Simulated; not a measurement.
**Zirconium, beta-Sn type under PBE: from relaxation to bulk modulus**

The plan for zirconium in the beta-Sn type structure: relax it, solve it on a dense k-mesh, switch on spin-orbit coupling, then scale the cell to 7 volumes from 88 to 112 % of the relaxed one and try a fit of the equation of state. The k-meshes are 12×12×8 for the relaxation; 18×18×10 for the dense run; 11×11×6 for spin-orbit coupling; 13×13×7 for the volumes.

Program: an electronic-structure code. Level of theory: DFT PBE, plane waves (420 eV) with PAW, scalar-relativistic. These are calculated values, not measurements.

### Step 1. The starting structure

The structure is tetragonal, space group I4_1/amd (No. 141). The conventional cell has a = 5.637 Å, b = 5.637 Å, c = 3.078 Å, α = 90.00°, β = 90.00°, γ = 90.00°. Zr (site symmetry -4m2) has 6 Zr at 2.92 to 3.08 Å as nearest neighbours.

Coordinates:

```cif
data_structure
_symmetry_space_group_name_H-M 'P 1'
_symmetry_Int_Tables_number 1
_cell_length_a 4.2724
_cell_length_b 4.2724
_cell_length_c 4.2724
_cell_angle_alpha 97.454
_cell_angle_beta 97.454
_cell_angle_gamma 137.779
_cell_volume 48.89
loop_
_atom_site_label
_atom_site_type_symbol
_atom_site_fract_x
_atom_site_fract_y
_atom_site_fract_z
_atom_site_occupancy
Zr1 Zr 0.00000 0.00000 0.00000 1
Zr2 Zr 0.75000 0.25000 0.50000 1
```

### Step 2. Geometry optimisation

File input.yaml:

```yaml
crystal:
  lattice:
    - [-2.8183043902, 2.8183043902, 1.538794197]
    - [2.8183043902, -2.8183043902, 1.538794197]
    - [2.8183043902, 2.8183043902, -1.538794197]
  atoms:
    - { symbol: Zr, position: [0.0, 0.0, 0.0] }
    - { symbol: Zr, position: [0.75, 0.25, 0.5] }
hamiltonian:
  xc: pbe
  pseudopotentials:
    kind: paw
    paw:
      Zr: "pseudopotentials/Zr.paw"
basis:
  ecutwfc: 420
  fft_grid_basis: typed
kpoints:
  mp_grid: { grid: [12, 12, 8], shift: [0, 0, 0] }
magnetization:
  spin_polarized: false
scf:
  occupations: { method: fermi_dirac, width: 0.1 }
relax:
  max_steps: 60
  f_tol: 0.01
  cell: {}
```

The run is started by

```bash
dft run input.yaml --threads 1 --pin off --max-ram 3584MiB --backend cpu --events-out ev --progress --plain --runs-dir out
```

The program printed:

```text
Warning: crystal.symmetry: narrowed to the stabiliser of the k-point mesh — unitary ops 16 → 4; excluded 12 operations that carry a point of the 12×12×8 mesh (shift [0, 0, 0]) off the mesh (the run samples exactly the mesh kpoints.mp_grid names, as under crystal.symmetry.detect: false, and its converged state has the mesh's symmetry, not the crystal's; ε∞, the Born charges and the force constants of a linear response (`dielectric:` by the response, `phonons.method: dfpt`) are averaged over those of the crystal's operations that the state keeps within a tolerance, where `mesh_tensors`, `unaveraged_element` or `gamma_mean_max_change_ev_ang2` stands beside them; a row that `dielectric.field_direction` solves alone is averaged likewise, with nothing beside; a Γ-centred mesh of equal divisions is mapped onto itself by every operation and keeps the whole group, as does a half-shifted one under kpoints.further_shifts: images)
Engine: dft, x86_64-unknown-linux-gnu
Pseudopotentials: kind: paw
Pseudopotential: Zr, paw, valence charge 12, recommended cutoff 420 eV (normal), <dir>
Functional definition: PBE
  parameter kappa = 0.804
  parameter beta = 0.06672455060314922
  exchange = pbe_x(kappa = kappa, mu = beta*pi^2/3)
  correlation = pbe_c(beta = beta)
Crystal: 2 atoms, lattice volume = 48.890 Å³
Basis set: ecut = 420 eV, 957 PW (Γ), exchange–correlation on 60×60×60 points (8 copies of the dense FFT grid, shifted against one another)
Bands: 16, of which v1, the nominal top of the filled ones, is band 12 counted from 1 (11 counted from 0)
Symmetry: 4 space group operations
k-points: 320 of 1152
Non-local potential: Zr, projectors of the file, l = 0: 3, l = 1: 2, l = 2: 2, l = 3: 2
PAW form: soft (Blöchl's): semilocal exchange-correlation on the pseudo side does not see the compensation charge
PAW one-centre angular grid: Zr, 590 points (default); XC on 64 Gauss nodes
Initial density: superposition of atomic densities (neutral atoms: chi_scale 0, normalization atom), corrected by the library's trained network
Initial wavefunctions: pseudopotential atomic-orbital guess
Functional: x = pbe(κ = 0.804, μ = 0.2195149727645171), c = pbe(β = 0.06672455060314922)
SCF iter   1: F=—  HF=-8366.738524 eV  |F-HF|=—  |Δ(HF+E_count)|=         —  Δρ=3.74e-3  dr2=7.38e-3  ethr=1.77e-3  ⟨swp⟩=4.9  Hψ=21695  notcnv=0
preconditioner: auto → Kerker (q_TF=auto, 2.423 Å⁻¹)  [metal: Δε(μ)=0.002 eV  Ē_g=3.117 eV  σ=0.100 eV  W_gap=0.01  n_scr=16 (ndim 8)  ℏωp=15.0 eV  f_vac=0.000  D(μ)=3.15/eV (n_scr^D=36)]
SCF iter   2: F=—  HF=-8366.736139 eV  |F-HF|=—  |Δ(HF+E_count)|=   2.38e-3  Δρ=1.96e-3  dr2=2.25e-3  ethr=3.08e-5  ⟨swp⟩=1.5  Hψ=8542  notcnv=0
SCF iter   3: F=—  HF=-8366.735804 eV  |F-HF|=—  |Δ(HF+E_count)|=   3.35e-4  Δρ=3.73e-4  dr2=5.30e-5  ethr=9.36e-6  ⟨swp⟩=2.7  Hψ=8398  notcnv=0
SCF iter   4: F=—  HF=-8366.735806 eV  |F-HF|=—  |Δ(HF+E_count)|=   2.29e-6  Δρ=8.17e-5  dr2=3.40e-6  ethr=2.21e-7  ⟨swp⟩=1.6  Hψ=7000  notcnv=0
SCF iter   5: F=—  HF=-8366.735806 eV  |F-HF|=—  |Δ(HF+E_count)|=   6.97e-8  Δρ=2.43e-5  dr2=1.92e-7  ethr=1.41e-8  ⟨swp⟩=1.2  Hψ=5589  notcnv=0
SCF iter   6: F=-8366.735806 eV  HF=-8366.735806 eV  |F-HF|=1.67e-9  |Δ(HF+E_count)|=   1.79e-8  Δρ=3.39e-6  dr2=3.45e-9  ethr=4.17e-10  ⟨swp⟩=4.0  Hψ=17811  notcnv=0
SCF 1 converged in 6 iterations: F = -8366.735806 eV  dr2 = 3.45e-9
relax step   1: F+E_penalty+E_count = -8366.73580590 eV  Δ(F+E_penalty+E_count) = +0.000e0 eV  max|allowed force component| = 1.387e-3 eV/Å  Δτ_max = 0.0000 Å  P = -2.589 GPa  Ω = 48.890 Å³  (6 SCF iters, dr2 threshold 1.00e-7 eV, accepted)
Crystal: 2 atoms, lattice volume = 45.722 Å³
Basis set: ecut = 420 eV, 877 PW (Γ), exchange–correlation on 60×60×60 points (8 copies of the dense FFT grid, shifted against one another)
Initial density: handed on by an earlier stage of this run
Initial wavefunctions: those handed on with the density
iter 1 solved again at ethr=3.47e-6 eV; its pass at ethr=3.10e-3 eV (dr2=8.32e-4 eV) is discarded
SCF iter   1: F=—  HF=-8366.738777 eV  |F-HF|=—  |Δ(HF+E_count)|=         —  Δρ=1.70e-3  dr2=6.31e-4  ethr=3.47e-6  ⟨swp⟩=2.5  Hψ=37145  notcnv=0
preconditioner: auto → Kerker (q_TF=auto, 2.450 Å⁻¹)  [metal: Δε(μ)=0.008 eV  Ē_g=3.327 eV  σ=0.100 eV  W_gap=0.02  n_scr=16 (ndim 8)  ℏωp=15.5 eV  f_vac=0.000  D(μ)=2.97/eV (n_scr^D=36)]
SCF iter   2: F=—  HF=-8366.738694 eV  |F-HF|=—  |Δ(HF+E_count)|=   8.27e-5  Δρ=8.59e-4  dr2=1.57e-4  ethr=2.63e-6  ⟨swp⟩=2.0  Hψ=8653  notcnv=0
SCF iter   3: F=—  HF=-8366.738694 eV  |F-HF|=—  |Δ(HF+E_count)|=   5.95e-7  Δρ=1.03e-4  dr2=5.23e-6  ethr=6.53e-7  ⟨swp⟩=2.1  Hψ=8989  notcnv=0
SCF iter   4: F=-8366.738693 eV  HF=-8366.738693 eV  |F-HF|=1.94e-8  |Δ(HF+E_count)|=   6.60e-7  Δρ=1.67e-5  dr2=1.36e-7  ethr=8.33e-10  ⟨swp⟩=3.0  Hψ=20880  notcnv=0
SCF 2 converged in 4 iterations: F = -8366.738693 eV  dr2 = 1.36e-7
relax step   2: F+E_penalty+E_count = -8366.73869299 eV  Δ(F+E_penalty+E_count) = -2.887e-3 eV  max|allowed force component| = 2.299e-3 eV/Å  Δτ_max = 0.0002 Å  P = +2.663 GPa  Ω = 45.722 Å³  energy of the carried Pulay correction = +3.260e-4 eV  (4 SCF iters, dr2 threshold 2.00e-7 eV, accepted)
Crystal: 2 atoms, lattice volume = 47.255 Å³
Basis set: ecut = 420 eV, 893 PW (Γ), exchange–correlation on 60×60×60 points (8 copies of the dense FFT grid, shifted against one another)
iter 1 solved again at ethr=1.32e-6 eV; its pass at ethr=3.10e-3 eV (dr2=3.17e-4 eV) is discarded
SCF iter   1: F=—  HF=-8366.750706 eV  |F-HF|=—  |Δ(HF+E_count)|=         —  Δρ=1.01e-3  dr2=3.43e-4  ethr=1.32e-6  ⟨swp⟩=1.9  Hψ=33467  notcnv=0
preconditioner: auto → Kerker (q_TF=auto, 2.437 Å⁻¹)  [metal: Δε(μ)=0.001 eV  Ē_g=3.221 eV  σ=0.100 eV  W_gap=0.00  n_scr=16 (ndim 8)  ℏωp=15.3 eV  f_vac=0.000  D(μ)=3.05/eV (n_scr^D=36)]
SCF iter   2: F=—  HF=-8366.750644 eV  |F-HF|=—  |Δ(HF+E_count)|=   6.18e-5  Δρ=5.12e-4  dr2=9.38e-5  ethr=1.32e-6  ⟨swp⟩=1.4  Hψ=6120  notcnv=0
SCF iter   3: F=—  HF=-8366.750631 eV  |F-HF|=—  |Δ(HF+E_count)|=   1.34e-5  Δρ=7.21e-5  dr2=2.92e-6  ethr=3.91e-7  ⟨swp⟩=2.9  Hψ=9240  notcnv=0
SCF iter   4: F=-8366.750630 eV  HF=-8366.750630 eV  |F-HF|=2.38e-9  |Δ(HF+E_count)|=   6.01e-7  Δρ=1.16e-5  dr2=6.38e-8  ethr=8.33e-10  ⟨swp⟩=3.0  Hψ=19903  notcnv=0
SCF 3 converged in 4 iterations: F = -8366.750630 eV  dr2 = 6.38e-8
relax step   3: F+E_penalty+E_count = -8366.75063022 eV  Δ(F+E_penalty+E_count) = -1.194e-2 eV  max|allowed force component| = 4.703e-4 eV/Å  Δτ_max = 0.0002 Å  P = -0.093 GPa  Ω = 47.255 Å³  energy of the carried Pulay correction = +1.663e-4 eV  (4 SCF iters, dr2 threshold 2.00e-7 eV, accepted)
[... from here on, the SCF cycles and remarks between the steps are left out ...]
relax step   4: F+E_penalty+E_count = -8366.75077980 eV  Δ(F+E_penalty+E_count) = -1.496e-4 eV  max|allowed force component| = 7.616e-4 eV/Å  Δτ_max = 0.0001 Å  P = -0.009 GPa  Ω = 47.199 Å³  energy of the carried Pulay correction = +1.725e-4 eV  (4 SCF iters, dr2 threshold 1.27e-7 eV, accepted)
relax step   5: F+E_penalty+E_count = -8366.75201866 eV  Δ(F+E_penalty+E_count) = -1.239e-3 eV  max|allowed force component| = 2.984e-3 eV/Å  Δτ_max = 0.0018 Å  P = +0.091 GPa  Ω = 47.120 Å³  energy of the carried Pulay correction = +1.821e-4 eV  (5 SCF iters, dr2 threshold 4.08e-8 eV, accepted)
relax step   6: F+E_penalty+E_count = -8366.81732853 eV  Δ(F+E_penalty+E_count) = -6.531e-2 eV  max|allowed force component| = 1.542e-2 eV/Å  Δτ_max = 0.0033 Å  P = +0.227 GPa  Ω = 46.784 Å³  energy of the carried Pulay correction = +2.173e-4 eV  (5 SCF iters, dr2 threshold 2.00e-7 eV, accepted)
relax step   7: F+E_penalty+E_count = -8366.95473864 eV  Δ(F+E_penalty+E_count) = -1.374e-1 eV  max|allowed force component| = 2.040e-2 eV/Å  Δτ_max = 0.0045 Å  P = +0.319 GPa  Ω = 46.308 Å³  energy of the carried Pulay correction = +2.666e-4 eV  (5 SCF iters, dr2 threshold 2.00e-7 eV, accepted)
relax step   8: F+E_penalty+E_count = -8367.12873468 eV  Δ(F+E_penalty+E_count) = -1.740e-1 eV  max|allowed force component| = 2.581e-2 eV/Å  Δτ_max = 0.0054 Å  P = +0.977 GPa  Ω = 45.636 Å³  energy of the carried Pulay correction = +3.350e-4 eV  (5 SCF iters, dr2 threshold 2.00e-7 eV, accepted)
relax step   9: F+E_penalty+E_count = -8367.30999182 eV  Δ(F+E_penalty+E_count) = -1.813e-1 eV  max|allowed force component| = 3.884e-2 eV/Å  Δτ_max = 0.0073 Å  P = +2.269 GPa  Ω = 44.894 Å³  energy of the carried Pulay correction = +4.117e-4 eV  (5 SCF iters, dr2 threshold 2.00e-7 eV, accepted)
relax step  10: F+E_penalty+E_count = -8367.45684667 eV  Δ(F+E_penalty+E_count) = -1.469e-1 eV  max|allowed force component| = 1.723e-2 eV/Å  Δτ_max = 0.0139 Å  P = +3.702 GPa  Ω = 44.239 Å³  energy of the carried Pulay correction = +4.838e-4 eV  (5 SCF iters, dr2 threshold 2.00e-7 eV, accepted)
relax step  11: F+E_penalty+E_count = -8367.53273446 eV  Δ(F+E_penalty+E_count) = -7.589e-2 eV  max|allowed force component| = 4.784e-3 eV/Å  Δτ_max = 0.0071 Å  P = +1.110 GPa  Ω = 45.348 Å³  energy of the carried Pulay correction = +3.630e-4 eV  (5 SCF iters, dr2 threshold 2.00e-7 eV, accepted)
relax step  12: F+E_penalty+E_count = -8367.54352476 eV  Δ(F+E_penalty+E_count) = -1.079e-2 eV  max|allowed force component| = 1.198e-2 eV/Å  Δτ_max = 0.0127 Å  P = +0.022 GPa  Ω = 45.797 Å³  energy of the carried Pulay correction = +3.140e-4 eV  (5 SCF iters, dr2 threshold 2.00e-7 eV, accepted)
relax step  13: F+E_penalty+E_count = -8367.56807819 eV  Δ(F+E_penalty+E_count) = -2.455e-2 eV  max|allowed force component| = 4.453e-2 eV/Å  Δτ_max = 0.0808 Å  P = -0.328 GPa  Ω = 45.996 Å³  energy of the carried Pulay correction = +2.926e-4 eV  (5 SCF iters, dr2 threshold 2.00e-7 eV, accepted)
relax step  14: F+E_penalty+E_count = -8367.58524512 eV  Δ(F+E_penalty+E_count) = -1.717e-2 eV  max|allowed force component| = 2.894e-2 eV/Å  Δτ_max = 0.0600 Å  P = -0.584 GPa  Ω = 46.178 Å³  energy of the carried Pulay correction = +2.723e-4 eV  (5 SCF iters, dr2 threshold 2.00e-7 eV, accepted)
relax step  15: F+E_penalty+E_count = -8367.60759083 eV  Δ(F+E_penalty+E_count) = -2.235e-2 eV  max|allowed force component| = 1.110e-2 eV/Å  Δτ_max = 0.0855 Å  P = +0.423 GPa  Ω = 45.804 Å³  energy of the carried Pulay correction = +3.128e-4 eV  (6 SCF iters, dr2 threshold 2.00e-7 eV, accepted)
relax step  16: F+E_penalty+E_count = -8367.60795081 eV  Δ(F+E_penalty+E_count) = -3.600e-4 eV  max|allowed force component| = 1.684e-2 eV/Å  Δτ_max = 0.0110 Å  P = +0.025 GPa  Ω = 46.047 Å³  energy of the carried Pulay correction = +2.864e-4 eV  (6 SCF iters, dr2 threshold 2.00e-7 eV, accepted)
relax step  17: F+E_penalty+E_count = -8367.60844513 eV  Δ(F+E_penalty+E_count) = -4.943e-4 eV  max|allowed force component| = 8.773e-4 eV/Å  Δτ_max = 0.0086 Å  P = -0.021 GPa  Ω = 46.046 Å³  energy of the carried Pulay correction = +2.872e-4 eV  (6 SCF iters, dr2 threshold 2.00e-7 eV, accepted)
relax step  18: F+E_penalty+E_count = -8367.67187226 eV  Δ(F+E_penalty+E_count) = -6.343e-2 eV  max|allowed force component| = 3.908e-3 eV/Å  Δτ_max = 0.0000 Å  P = +1.535 GPa  Ω = 46.046 Å³  stress off target by 4.40e0 GPa  SCF on the basis re-selected at this cell (its energy is not comparable with the rows above)  (7 SCF iters)
relax step  19: F+E_penalty+E_count = -8367.69679267 eV  Δ(F+E_penalty+E_count) = -2.492e-2 eV  max|allowed force component| = 4.722e-4 eV/Å  Δτ_max = 0.0303 Å  P = +0.658 GPa  Ω = 46.484 Å³  energy of the carried Pulay correction = -4.518e-5 eV  (6 SCF iters, dr2 threshold 2.00e-7 eV, accepted)
relax step  20: F+E_penalty+E_count = -8367.70431526 eV  Δ(F+E_penalty+E_count) = -7.523e-3 eV  max|allowed force component| = 3.032e-3 eV/Å  Δτ_max = 0.0135 Å  P = -0.047 GPa  Ω = 46.832 Å³  energy of the carried Pulay correction = -8.018e-5 eV  (4 SCF iters, dr2 threshold 2.00e-7 eV, accepted)
relax step  21: F+E_penalty+E_count = -8367.70461791 eV  Δ(F+E_penalty+E_count) = -3.026e-4 eV  max|allowed force component| = 2.444e-4 eV/Å  Δτ_max = 0.0028 Å  P = +0.004 GPa  Ω = 46.810 Å³  energy of the carried Pulay correction = -7.658e-5 eV  (3 SCF iters, dr2 threshold 2.00e-7 eV, accepted)
iter 1 solved again at ethr=6.56e-8 eV; its pass at ethr=3.10e-3 eV (dr2=1.57e-5 eV) is discarded
SCF iter   1: F=—  HF=-8367.704774 eV  |F-HF|=—  |Δ(HF+E_count)|=         —  Δρ=7.73e-5  dr2=3.52e-7  ethr=6.56e-8  ⟨swp⟩=3.6  Hψ=38140  notcnv=0
SCF iter   2: F=—  HF=-8367.704774 eV  |F-HF|=—  |Δ(HF+E_count)|=   4.99e-8  Δρ=4.05e-5  dr2=1.07e-7  ethr=1.47e-9  ⟨swp⟩=1.2  Hψ=5615  notcnv=0
SCF iter   3: F=—  HF=-8367.704775 eV  |F-HF|=—  |Δ(HF+E_count)|=   6.09e-7  Δρ=2.53e-6  dr2=2.35e-9  ethr=4.45e-10  ⟨swp⟩=2.6  Hψ=9209  notcnv=0
SCF iter   4: F=—  HF=-8367.704775 eV  |F-HF|=—  |Δ(HF+E_count)|=  4.87e-10  Δρ=5.71e-7  dr2=6.36e-11  ethr=9.81e-12  ⟨swp⟩=2.0  Hψ=8235  notcnv=0
SCF iter   5: F=-8367.704775 eV  HF=-8367.704775 eV  |F-HF|=5.46e-12  |Δ(HF+E_count)|=  5.28e-11  Δρ=4.23e-8  dr2=3.57e-13  ethr=1.00e-12  ⟨swp⟩=5.0  Hψ=21175  notcnv=0
SCF 22 converged in 5 iterations: F = -8367.704775 eV  dr2 = 3.57e-13
relax step  22: F+E_penalty+E_count = -8367.70477472 eV  Δ(F+E_penalty+E_count) = -1.568e-4 eV  max|allowed force component| = 2.153e-4 eV/Å  Δτ_max = 0.0000 Å  P = +0.006 GPa  Ω = 46.810 Å³  stress off target by 4.29e-2 GPa  SCF on the basis re-selected at this cell (its energy is not comparable with the rows above)  (5 SCF iters)
basis re-selected at this cell: Δ(F+E_penalty+E_count) = -1.568e-4 eV, ΔP = +0.002 GPa vs the last step (what re-selecting the basis moved, of the pressure what is left beyond the Pulay correction that the steps carried, after the strain that the cell walked since its last selection, with what the two solves' SCF thresholds leave and, on support functions, any second-order correction that the steps lacked; it is no measure of the basis error at this ecutwfc). This SCF's stress stands 4.29e-2 GPa from its target on what of the cell is left free (relax.cell.stress_tol is 5.00e-2 GPa) and its largest allowed force component is 2.15e-4 eV/Å (relax.f_tol is 1.00e-2 eV/Å): within both
SCF converged after 5 iterations
Free energy (F): -8367.704775 eV
Harris-Foulkes:  -8367.704775 eV  (|F-HF|=5.46e-12)
Internal energy: -8367.632929 eV  (E = F + TS)
E sigma→0 (E₀):  -8367.668852 eV
Entropy (-TS):   -0.071846 eV (-35.923 meV/atom)
Fermi energy:    13.890462 eV
--- Per-component energies (eV) ---
  E_band       = -195.745946
  E_kinetic    = 664.990145
  E_local      = -1258.718099  (includes V_loc(G=0)·N_el)
  E_nonlocal   = 161.046192
  E_hartree    = 389.607883
  E_xc         = -322.807551
  E_vxc        = -381.169958  (∫ρ·V_xc dr)
  E_paw        = -5908.234581  (= ΣΔE_a)
  E_vpaw       = -161.110043  (= ΣTr[D̂ρ^β])
  E_aug_tail   = 0.000049  (compensation charges beyond the density's cutoff)
  E_ewald      = -2093.516966
  E_smearing   = -0.071846  (= −TS)
  E_closure    = -0.000000  (closes the sum)
  Σ components = -8367.704775   (vs F -8367.704775, Δ=0.00e0)
--- Forces (eV/Å), atoms counted from 1 ---
  atom   1  Zr     0.00021534    -0.00021534     0.00000000
  atom   2  Zr    -0.00021534     0.00021534     0.00000000
  max |Σ_I F_I| component: 1.73e-18 eV/Å
--- Stress (GPa, compression-positive) ---
        0.003878       0.019481       0.018003
        0.019481       0.003878       0.018003
        0.018003       0.018003       0.009779
  P = ⅓ Tr σ = 0.0058 GPa (0.058 kbar)
--- Band table (eV; the first three rows and the last of 320) ---
  k-point 0: bands = ["-34.9075", "-34.7594", "-13.4194", "-12.5692", "-12.5683", "-12.4403", "-12.4339", "-12.4335", "8.2810", "10.9021", "14.7864", "14.7956", "14.8827", "15.0274", "15.4619", "15.4680"]
  k-point 1: bands = ["-34.9019", "-34.7651", "-13.3845", "-12.5641", "-12.5633", "-12.4801", "-12.4391", "-12.4387", "8.4100", "10.8902", "14.7219", "14.7304", "14.7833", "14.7908", "15.3673", "15.3732"]
  k-point 2: bands = ["-34.8861", "-34.7814", "-13.2840", "-12.5925", "-12.5496", "-12.5488", "-12.4539", "-12.4534", "8.7797", "10.8015", "14.2983", "14.5195", "14.6277", "14.6357", "15.1424", "15.1483"]
  k-point 319: bands = ["-34.7493", "-34.7493", "-13.3274", "-13.3274", "-12.6816", "-12.6816", "-12.6600", "-12.6600", "11.0708", "11.0708", "12.8605", "12.8605", "15.5338", "15.5338", "16.1460", "16.1460"]
--- Relaxed structure (20 steps of the walk, 20 accepted, 2 SCFs on fresh bases) ---
  F+E_penalty+E_count = -8367.70477472 eV   max|allowed force component| = 2.153e-4 eV/Å   (the final SCF, on the basis selected at the relaxed cell)
  cell:  # Å, volume = 46.8096 Å³
    - [-1.7855941813897842, 2.1727305578779537, 1.5918113791179134]
    - [2.1727305578779537, -1.7855941813897842, 1.5918113791179134]
    - [3.607164500770766, 3.607164500770766, -0.8827703965161786]
  atoms:
    - { symbol: Zr, position: [0.04159169822644394, -0.04159169822644394, -3.638197877426646e-34] }
    - { symbol: Zr, position: [0.708408301773556, 0.29159169822644393, 0.4999999999999999] }
```

Run time: 6.9 min. Hardware: 1 thread of Intel Xeon Platinum 8259CL at 2.50GHz (Skylake/Cascade Lake), shared host; peak memory 0.73 GiB.

Step by step:

| step | energy change (meV/atom) | largest force (eV/Å) | pressure (GPa) | volume (Å³/atom) |
| --- | --- | --- | --- | --- |
| 1 | 0.00 | 0.0014 | -2.59 | 24.445 |
| 2 | -1.44 | 0.0023 | 2.66 | 22.861 |
| 3 | -7.41 | 0.0005 | -0.09 | 23.627 |
| 4 | -7.49 | 0.0008 | -0.01 | 23.600 |
| 5 | -8.11 | 0.0030 | 0.09 | 23.560 |
| 6 | -40.76 | 0.0154 | 0.23 | 23.392 |
| 7 | -109.47 | 0.0204 | 0.32 | 23.154 |
| 8 | -196.46 | 0.0258 | 0.98 | 22.818 |
| 9 | -287.09 | 0.0388 | 2.27 | 22.447 |
| 10 | -360.52 | 0.0172 | 3.70 | 22.120 |
| 11 | -398.46 | 0.0048 | 1.11 | 22.674 |
| 12 | -403.86 | 0.0120 | 0.02 | 22.898 |
| 13 | -416.14 | 0.0445 | -0.33 | 22.998 |
| 14 | -424.72 | 0.0289 | -0.58 | 23.089 |
| 15 | -435.89 | 0.0111 | 0.42 | 22.902 |
| 16 | -436.07 | 0.0168 | 0.03 | 23.024 |
| 17 | -436.32 | 0.0009 | -0.02 | 23.023 |
| 18 | -468.03 | 0.0039 | 1.53 | 23.023 |
| 19 | -480.49 | 0.0005 | 0.66 | 23.242 |
| 20 | -484.25 | 0.0030 | -0.05 | 23.416 |
| 21 | -484.41 | 0.0002 | 0.00 | 23.405 |
| 22 | -484.48 | 0.0002 | 0.01 | 23.405 |

Steps that repeat a cell are solved on a basis chosen anew, so their changes of energy are no gain of the relaxation.

The cell of the run, before and after:

|  | before | after | change |
| --- | --- | --- | --- |
| a (Å) | 4.272 | 3.232 | -24.4 % |
| b (Å) | 4.272 | 3.232 | -24.4 % |
| c (Å) | 4.272 | 5.177 | +21.2 % |
| α (°) | 97.45 | 90.03 | -7.6 % |
| β (°) | 97.45 | 90.03 | -7.6 % |
| γ (°) | 137.78 | 120.02 | -12.9 % |
| volume (Å³/atom) | 24.445 | 23.405 | -4.3 % |
| shortest distance (Å) | 2.921 | 3.189 | +9.2 % |
| space group (spins left aside) | I4_1/amd | P6_3/mmc | changed |

(Part 1 of 3 ends here.)
